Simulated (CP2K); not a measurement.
**RuO4 (ruthenium tetroxide) at BLYP-D3(BJ)/DZVP-MOLOPT-SR-GTH (core potential)**

What is the vertical ionisation energy of RuO4 (ruthenium tetroxide) at BLYP-D3(BJ)/DZVP-MOLOPT-SR-GTH (core potential)? 

Program for the calculation: CP2K 2026.2.

2 further runs of the same task are left out: 2 set aside as unsound or not needed.

**1. The system as given**

RuO4 has 5 atoms, charge 0, and is taken as a singlet. As SMILES, `[O]=[Ru](=[O])(=[O])=[O]`. The coordinates come from a PBE0-D4/def2-TZVP relaxation.

Bond lengths: O1–Ru2 1.663 Å, Ru2–O3 1.663 Å, Ru2–O4 1.663 Å, Ru2–O5 1.663 Å. Angles: O1–Ru2–O3 109.5°, O1–Ru2–O4 109.5°, O1–Ru2–O5 109.5°, O3–Ru2–O4 109.5°, O3–Ru2–O5 109.5°, O4–Ru2–O5 109.5°.

**2. The energy at BLYP-D3(BJ)/DZVP-MOLOPT-SR-GTH (core potential)**

qs.inp

```
&global
  project qs
  run_type ENERGY
  print_level MEDIUM
&end global

&force_eval
  method Quickstep
  &dft
    basis_set_file_name BASIS_MOLOPT
    potential_file_name GTH_POTENTIALS
    &qs
      method GPW
      eps_default 1.0E-10
    &end qs
    &mgrid
      cutoff 400
      rel_cutoff 50
      ngrids 4
    &end mgrid
    &poisson
      periodic NONE
      poisson_solver MULTIPOLE
    &end poisson
    &scf
      scf_guess ATOMIC
      eps_scf 1.0E-06
      max_scf 50
      &ot
        minimizer DIIS
        preconditioner FULL_ALL
      &end ot
      &outer_scf
        eps_scf 1.0E-06
        max_scf 10
      &end outer_scf
    &end scf
    &xc
      &xc_functional BLYP
      &end xc_functional
      &vdw_potential
        potential_type PAIR_POTENTIAL
        &pair_potential
          type DFTD3(BJ)
          parameter_file_name dftd3.dat
          reference_functional BLYP
          r_cutoff 15
        &end pair_potential
      &end vdw_potential
    &end xc
    &print
      &moments
        periodic F
        reference COM
        max_moment 1
      &end moments
      &mo_cubes
        nlumo 1
        nhomo -1
        write_cube F
      &end mo_cubes
      &hirshfeld OFF
      &end hirshfeld
    &end print
  &end dft
  &subsys
    &cell
      abc 9.3 9.5 9.7
      periodic NONE
    &end cell
    &coord
      UNIT bohr
      O     -1.5871810    -0.5417845     2.6577108
      Ru     0.0000000     0.0000000     0.0000000
      O      2.6441048    -1.6984858    -0.0058582
      O     -1.7733190    -0.8139050    -2.4636359
      O      0.7163952     3.0541754    -0.1882167
    &end coord
    &topology
      &center_coordinates
      &end center_coordinates
    &end topology
    &kind O
      basis_set DZVP-MOLOPT-SR-GTH-q6
      potential GTH-BLYP-q6
    &end kind
    &kind Ru
      basis_set DZVP-MOLOPT-SR-GTH-q16
      potential GTH-BLYP-q16
    &end kind
  &end subsys
&end force_eval
```

Command:

```console
$ OMP_NUM_THREADS=1 cp2k.psmp -i qs.inp > qs.out 2>&1
```

Log:

```text
CP2K| version string:                                       CP2K version 2026.2
[...]
 GLOBAL| Method name                                                        CP2K
[...]
 GLOBAL| Run type                                                         ENERGY
[...]
 DFT| Spin restricted Kohn-Sham (RKS) calculation                            RKS
 DFT| Multiplicity                                                             1
[...]
 DFT| Charge                                                                   0
[...]
 FUNCTIONAL| BECKE88:
 FUNCTIONAL| LYP:
[...]
 QS| Method:                                                                 GPW
[...]
 QS| Density cutoff [a.u.]:                                                200.0
[...]
 QS| Relative density cutoff [a.u.]:                                        25.0
[...]
                             - Atoms:                                          5
[...]
                             - Spherical basis functions:                     78
[...]
 Number of electrons:                                                         40
[...]
     1 OT DIIS     0.15E+00    1.5     0.20580061      -153.9702907600 -1.54E+02
[...]
     5 OT DIIS     0.15E+00    1.6     0.00000059      -158.4972916682 -4.23E-09
  *** SCF run converged in     5 steps ***
[...]
  Overlap energy of the core charge distribution:               0.00000002462777
  Self energy of the core charge distribution:               -334.82347945157301
  Core Hamiltonian energy:                                     86.22180692654008
  Hartree energy:                                             113.78830621542635
  Exchange-correlation energy:                                -23.67454565678146
  Dispersion energy:                                           -0.00937972640347
  Total energy:                                              -158.49729166816377
[...]
                     Mulliken Population Analysis
 #  Atom  Element  Kind  Atomic population                           Net charge
       1     O        1          6.237272                             -0.237272
       2     Ru       2         15.050675                              0.949325
       3     O        1          6.237424                             -0.237424
       4     O        1          6.237575                             -0.237575
       5     O        1          6.237054                             -0.237054
 # Total charge                             40.000000                  0.000000
[...]
  Dipole moment [Debye]
    X=  0.2472238E-02 Y=  0.4435141E-02 Z=  0.2739288E-02  Total=      0.0057694
[...]
 HOMO - LUMO gap [eV] :    3.383172
 ENERGY| Total FORCE_EVAL ( QS ) energy [hartree]           -158.497291668163768
[...]
```

Wall time 91 s (1 thread of Intel Xeon at 2.70GHz, shared host); peak memory 0.8 GiB.

**3. The doublet cation at the same level**

calc.inp

```
&global
  project calc
  run_type ENERGY
  print_level MEDIUM
&end global
&force_eval
  method QS
  &dft
    basis_set_file_name BASIS_MOLOPT
    potential_file_name GTH_POTENTIALS
    charge 1
    multiplicity 2
    uks T
    &qs
      method GPW
      eps_default 1.0E-10
    &end qs
    &mgrid
      cutoff 400
      rel_cutoff 50
      ngrids 4
    &end mgrid
    &poisson
      periodic NONE
      poisson_solver MULTIPOLE
    &end poisson
    &scf
      scf_guess ATOMIC
      eps_scf 1.0E-06
      max_scf 50
      &ot
        minimizer DIIS
        preconditioner FULL_ALL
      &end ot
      &outer_scf
        eps_scf 1.0E-06
        max_scf 8
      &end outer_scf
    &end scf
    &xc
      &xc_functional BLYP
      &end xc_functional
      &vdw_potential
        potential_type PAIR_POTENTIAL
        &pair_potential
          type DFTD3(BJ)
          parameter_file_name dftd3.dat
          reference_functional BLYP
          r_cutoff 15
        &end pair_potential
      &end vdw_potential
    &end xc
    &print
      &moments
        periodic F
        reference COM
        max_moment 1
      &end moments
      &mo_cubes
        nlumo 3
        nhomo -1
        write_cube F
      &end mo_cubes
      &hirshfeld OFF
      &end hirshfeld
    &end print
  &end dft
  &subsys
    &cell
      abc 9.3 9.5 9.7
      periodic NONE
    &end cell
    &coord
      O     -0.839900    -0.286700     1.406400
      Ru     0.000000     0.000000     0.000000
      O      1.399200    -0.898800    -0.003100
      O     -0.938400    -0.430700    -1.303700
      O      0.379100     1.616200    -0.099600
    &end coord
    &topology
      &center_coordinates
      &end center_coordinates
    &end topology
    &kind O
      basis_set DZVP-MOLOPT-SR-GTH-q6
      potential GTH-BLYP-q6
    &end kind
    &kind Ru
      basis_set DZVP-MOLOPT-SR-GTH-q16
      potential GTH-BLYP-q16
    &end kind
  &end subsys
&end force_eval
```

Command:

```console
$ OMP_NUM_THREADS=1 cp2k.psmp -i calc.inp > calc.out 2>&1
```

Log:

```text
CP2K| version string:                                       CP2K version 2026.2
[...]
 GLOBAL| Method name                                                        CP2K
[...]
 GLOBAL| Run type                                                         ENERGY
[...]
 DFT| Spin unrestricted (spin-polarized) Kohn-Sham calculation               UKS
 DFT| Multiplicity                                                             2
[...]
 DFT| Charge                                                                   1
[...]
 FUNCTIONAL| BECKE88:
 FUNCTIONAL| LYP:
[...]
 QS| Method:                                                                 GPW
[...]
 QS| Density cutoff [a.u.]:                                                200.0
[...]
 QS| Relative density cutoff [a.u.]:                                        25.0
[...]
                             - Atoms:                                          5
[...]
                             - Spherical basis functions:                     78
[...]
 Number of electrons:                                                         20
[...]
     1 OT DIIS     0.15E+00    2.7     0.11047467      -153.2300559221 -1.53E+02
[...]
     6 OT DIIS     0.15E+00    2.9     0.00000098      -158.0522686509 -1.68E-08
  *** SCF run converged in     6 steps ***
[...]
  Overlap energy of the core charge distribution:               0.00000002462776
  Self energy of the core charge distribution:               -334.82347945157301
  Core Hamiltonian energy:                                     85.75055684175715
  Hartree energy:                                             114.31093921399584
  Exchange-correlation energy:                                -23.28090555335335
  Dispersion energy:                                           -0.00937972637810
  Total energy:                                              -158.05226865092371
[...]
                     Mulliken Population Analysis
 #  Atom  Element  Kind  Atomic population (alpha,beta) Net charge  Spin moment
       1     O        1         3.217205     2.793469    -0.010673     0.423736
       2     Ru       2         7.380588     7.535325     1.084087    -0.154736
       3     O        1         3.211131     2.801545    -0.012676     0.409587
       4     O        1         2.975734     3.073745    -0.049479    -0.098012
       5     O        1         3.215342     2.795916    -0.011258     0.419426
 # Total charge and spin       20.000000    19.000000     1.000000     1.000000
[...]
  Dipole moment [Debye]
    X=  0.2289752E+00 Y=  0.1153521E+00 Z=  0.3340426E+00  Total=      0.4210941
[...]
 HOMO - LUMO gap [eV] :    0.422013
 ENERGY| Total FORCE_EVAL ( QS ) energy [hartree]           -158.052268650923708
[...]
```

Run time: 5.6 min. Hardware: 1 thread of Intel Xeon at 2.70GHz, shared host; peak memory 1 GiB.

**4. Summary of results**

Level: BLYP-D3(BJ)/DZVP-MOLOPT-SR-GTH (core potential).

```
                                          quantity          value
                        singlet RuO4: total energy  -158.49729 Eh
                       singlet RuO4: dipole moment         0.01 D
                         singlet RuO4: HOMO energy       -8.71 eV
                         singlet RuO4: LUMO energy       -5.33 eV
                       singlet RuO4: HOMO–LUMO gap        3.38 eV
                   singlet RuO4: dispersion energy  -24.63 kJ/mol
                      doublet cation: total energy  -158.05227 Eh
doublet cation: HOMO energy (highest over α and β)      -15.89 eV
 doublet cation: LUMO energy (lowest over α and β)      -15.47 eV
                 doublet cation: dispersion energy  -24.63 kJ/mol
                              doublet cation: ⟨S²⟩          0.804
vertical ionisation energy (to the doublet cation)      12.110 eV
```

In words: The vertical ionisation energy comes to 12.11 eV (279 kcal/mol). The negative HOMO energy of the first species, 8.71 eV, lies 3.40 eV below that difference.
